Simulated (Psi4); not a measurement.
# One shape, several levels: TeOF2 (SMILES O=[Te](F)F)

We compute a comparison of 4 runs (B3LYP/def2-SVPD, BHLYP/def2-SVPD, M06-2X/def2-SVPD, wB97X/def2-SVPD) of TeOF2. 

The calculation is run with Psi4 1.11.

2 further runs of the same task are left out: 2 set aside as unsound or not needed.

### 1 The structure to begin with

TeOF2: 4 atoms, total charge 0, spin state singlet. As SMILES, `O=[Te](F)F`. The Te1–F3 distance was set to 2.542 Å, away from the relaxed value.

Bond lengths: Te1–O2 1.729 Å, Te1–F4 1.955 Å. Angles: O2–Te1–F4 100.6°.

### 2 Energy and gradient at B3LYP/def2-SVPD (core potential) (run 1)

File f2ote.py:

```python
import psi4

psi4.set_memory('1600 MB')
psi4.set_num_threads(1)
psi4.set_output_file('psi4.out', False)

molecule = psi4.geometry("""
Te     0.406650    -0.401180     1.038178
O      1.914220    -0.433790     0.192288
F     -0.846830     1.349040    -0.312840
F     -0.606250    -1.725740     0.017668
symmetry c1
""")

psi4.set_options({
    'basis': 'def2-SVPD',
    'reference': 'rks',
    'puream': True,
    'e_convergence': 1e-09,
    'd_convergence': 1e-08,
    'scf_type': 'pk',
    'dft_radial_points': 99,
    'dft_spherical_points': 590,
})

result, w = psi4.gradient('B3LYP', return_wfn=True)
psi4.oeprop(w, 'DIPOLE', 'QUADRUPOLE', 'LOWDIN_CHARGES')
print('gradient / Eh bohr^-1')
print(result.np.round(6))
print(f'energy = {w.energy():.10f} Eh')
for k, v in sorted(psi4.core.scalar_variables().items()):
    print(f'{k:45s} {v:18.10f}')
```

On the command line:

```
$ python f2ote.py
```

psi4.out:

```text
[...]
    !!!  WARNING: ECP capability is in beta. Please check occupations closely.  !!!
[...]
  Running in c1 symmetry.
[...]
  Nuclear repulsion =  200.908270961492548
[...]
  Multiplicity = 1
[...]
  Nalpha       = 25
  Nbeta        = 25
[...]
    Number of basis functions: 104
[...]
   @RKS iter   1:  -542.16138482371878   -2.00099e+00   1.02202e-02 ADIIS/DIIS
[...]
   @RKS iter  15:  -542.72929847916248   -1.25056e-12   2.34461e-09 DIIS
[...]
  @RKS Final Energy:  -542.72929847916248
   => Energetics <=
    Nuclear Repulsion Energy =            200.9082709614925477
    One-Electron Energy =               -1247.5706047878441041
    Two-Electron Energy =                 544.5935984941113475
    DFT Exchange-Correlation Energy =     -40.6605631469221720
    Empirical Dispersion Energy =           0.0000000000000000
    VV10 Nonlocal Energy =                  0.0000000000000000
    Total Energy =                       -542.7292984791624804
[...]
  -Total Gradient:
     Atom            X                  Y                   Z
    ------   -----------------  -----------------  -----------------
       1        0.094760979874    -0.040103058170     0.018134868680
       2       -0.061959126083     0.001825402944     0.027193770803
       3       -0.029641810986     0.039861137401    -0.036723168097
       4       -0.003159379705    -0.001543075669    -0.008557124545
[...]
```

The script printed:

```text
gradient / Eh bohr^-1
[[ 0.094761 -0.040103  0.018135]
 [-0.061959  0.001825  0.027194]
 [-0.029642  0.039861 -0.036723]
 [-0.003159 -0.001543 -0.008557]]
energy = -542.7292984792 Eh
CURRENT ENERGY                                   -542.7292984792
CURRENT REFERENCE ENERGY                         -542.7292984792
DD SOLVATION ENERGY                                 0.0000000000
DFT FUNCTIONAL TOTAL ENERGY                      -542.7292984792
DFT TOTAL ENERGY                                 -542.7292984792
DFT VV10 ENERGY                                     0.0000000000
DFT XC ENERGY                                     -40.6605631469
GRID ELECTRONS ALPHA                               24.9999964185
GRID ELECTRONS BETA                                24.9999964185
GRID ELECTRONS TOTAL                               49.9999928369
NUCLEAR REPULSION ENERGY                          200.9082709615
ONE-ELECTRON ENERGY                             -1247.5706047878
PCM POLARIZATION ENERGY                             0.0000000000
PE ENERGY                                           0.0000000000
SCF ITERATION ENERGY                             -542.7292984792
SCF ITERATIONS                                     15.0000000000
SCF TOTAL ENERGY                                 -542.7292984792
TWO-ELECTRON ENERGY                               544.5935984941
XC GRID RADIAL POINTS                              99.0000000000
XC GRID SPHERICAL POINTS                          590.0000000000
XC GRID TOTAL POINTS                           228024.0000000000
```

Run time: 15 s. Hardware: 1 thread of Intel Xeon 6975P-C (Granite Rapids), shared host; peak memory 0.63 GiB.

### 3 Energy and gradient at BHLYP/def2-SVPD (core potential) (run 2)

File input.inp:

```
memory 1.6 GB

molecule geom {
  0 1
  Te     0.406650    -0.401180     1.038178
  O      1.914220    -0.433790     0.192288
  F     -0.846830     1.349040    -0.312840
  F     -0.606250    -1.725740     0.017668
  units angstrom
  symmetry c1
}

set {
  puream true
  e_convergence 1e-09
  d_convergence 1e-08
  scf_type pk
  dft_radial_points 99
  dft_spherical_points 590
}

energy_value, wavefunction = gradient("bhhlyp/def2-SVPD", return_wfn=True)
oeprop(wavefunction, "WIBERG_LOWDIN_INDICES", "DIPOLE", "LOWDIN_CHARGES", title="BHHLYP")
print_variables()
```

On the command line:

```
$ psi4 -n 1 input.inp input.out
```

input.out:

```text
[...]
    !!!  WARNING: ECP capability is in beta. Please check occupations closely.  !!!
[...]
  Running in c1 symmetry.
[...]
  Nuclear repulsion =  200.908270961492548
[...]
  Multiplicity = 1
[...]
  Nalpha       = 25
  Nbeta        = 25
[...]
    Number of basis functions: 104
[...]
   @RKS iter   1:  -542.15443945779134   -2.63617e+00   7.90576e-03 DIIS/ADIIS
[...]
   @RKS iter  14:  -542.43477862171642   -1.23919e-11   5.89042e-09 DIIS
[...]
  @RKS Final Energy:  -542.43477862171642
   => Energetics <=
    Nuclear Repulsion Energy =            200.9082709614925477
    One-Electron Energy =               -1247.3947238396017383
    Two-Electron Energy =                 530.0836715256306206
    DFT Exchange-Correlation Energy =     -26.0319972692377526
    Empirical Dispersion Energy =           0.0000000000000000
    VV10 Nonlocal Energy =                  0.0000000000000000
    Total Energy =                       -542.4347786217164185
[...]
  -Total Gradient:
     Atom            X                  Y                   Z
    ------   -----------------  -----------------  -----------------
       1        0.084562378869    -0.035019898789     0.047633702353
       2       -0.037020962071     0.001670783246     0.013037968905
       3       -0.034767439521     0.047464398481    -0.042623904996
       4       -0.012774762264    -0.014091455203    -0.018016285552
[...]
```

It took 14 s on 1 thread of Intel Xeon 6975P-C (Granite Rapids), shared host; peak memory 0.63 GiB.

Run 3 isn't shown in full; the table further down has it.

### 4 A single-point energy at wB97X/def2-SVPD (core potential) (run 4)

File calc.dat:

```
memory 1600 MB

molecule {
  0 1
  Te     0.76845713    -0.75812033     1.96187209
  O      3.61735154    -0.81974430     0.36337166
  F     -1.60027677     2.54931613    -0.59118192
  F     -1.14564646    -3.26117596     0.03338768
  units bohr
  symmetry c1
}

set {
  reference            rks
  puream               true
  e_convergence        1e-09
  d_convergence        1e-08
  scf_type             pk
  dft_radial_points    99
  dft_spherical_points 590
}

E, wfn = energy('wb97x/def2-SVPD', return_wfn=True)
oeprop(wfn, 'QUADRUPOLE', 'MAYER_INDICES', 'DIPOLE')
print_variables()
```

On the command line:

```
$ psi4 -i calc.dat -o calc.out -n 1
```

calc.out:

```text
[...]
  Running in c1 symmetry.
[...]
  Nuclear repulsion =  200.908271203436755
[...]
  Multiplicity = 1
[...]
  Nalpha       = 25
  Nbeta        = 25
[...]
    Number of basis functions: 104
[...]
   @RKS iter   1:  -542.33087153168856   -2.76208e+00   8.04742e-03 ADIIS/DIIS
[...]
   @RKS iter  15:  -542.61100524914002   -4.32010e-12   3.19090e-09 DIIS
[...]
  @RKS Final Energy:  -542.61100524914002
   => Energetics <=
    Nuclear Repulsion Energy =            200.9082712034367546
    One-Electron Energy =               -1247.3059832725191427
    Two-Electron Energy =                 539.6112922160484686
    DFT Exchange-Correlation Energy =     -35.8245853961060519
    Empirical Dispersion Energy =           0.0000000000000000
    VV10 Nonlocal Energy =                  0.0000000000000000
    Total Energy =                       -542.6110052491400211
[...]
 Multipole Moments:
 ------------------------------------------------------------------------------------
     Multipole            Electronic (a.u.)      Nuclear  (a.u.)        Total (a.u.)
 ------------------------------------------------------------------------------------
 L = 1.  Multiply by 2.5417464519 to convert [e a0] to [Debye]
 Dipole X            :          6.5725791           -6.0209262            0.5516529
 Dipole Y            :         -3.7431346            2.8594207           -0.8837139
 Dipole Z            :         25.4003223          -23.0209277            2.3793946
 Magnitude           :                                                    2.5974584
 L = 2.  Multiply by 1.3450342976 to convert [e a0^2] to [Debye ang]
 Quadrupole XX       :       -179.5848551          144.1628504          -35.4220047
 Quadrupole XY       :         29.3447583          -27.0130521            2.3317062
[...]
```

It took 13 s on 1 thread of Intel Xeon 6975P-C (Granite Rapids), shared host; peak memory 0.74 GiB.

### 5 All runs side by side

```tsv
run	level	task	energy (Eh)	dipole moment (D)	HOMO energy (eV)	LUMO energy (eV)	wall time
1	B3LYP/def2-SVPD (core potential)	gradient	-542.729298	6.21	-9.28	-5.25	15 s
2	BHLYP/def2-SVPD (core potential)	gradient	-542.434779	6.77	-11.03	-4.39	14 s
3	M06-2X/def2-SVPD (core potential)	gradient	-542.432798	6.63	-11.07	-4.08	23 s
4	wB97X/def2-SVPD (core potential)	energy	-542.611005	6.60	-11.90	-3.04	13 s
```

### 6 Summary of results

| quantity | value |
| --- | --- |
| run 4: total energy | -542.61101 Eh |
| run 4: dipole moment | 6.60 D |
| run 4: HOMO energy | -11.90 eV |
| run 4: LUMO energy | -3.04 eV |
| run 4: HOMO–LUMO gap | 8.86 eV |

What this shows: The dipole moment (its size) runs from 6.21 D (B3LYP/def2-SVPD) to 6.77 D (BHLYP/def2-SVPD). The HOMO–LUMO gap runs from 4.04 eV (B3LYP/def2-SVPD) to 8.86 eV (wB97X/def2-SVPD). Totals of different functionals can't be ranked against each other. All runs together took 63 s, the longest 23 s.
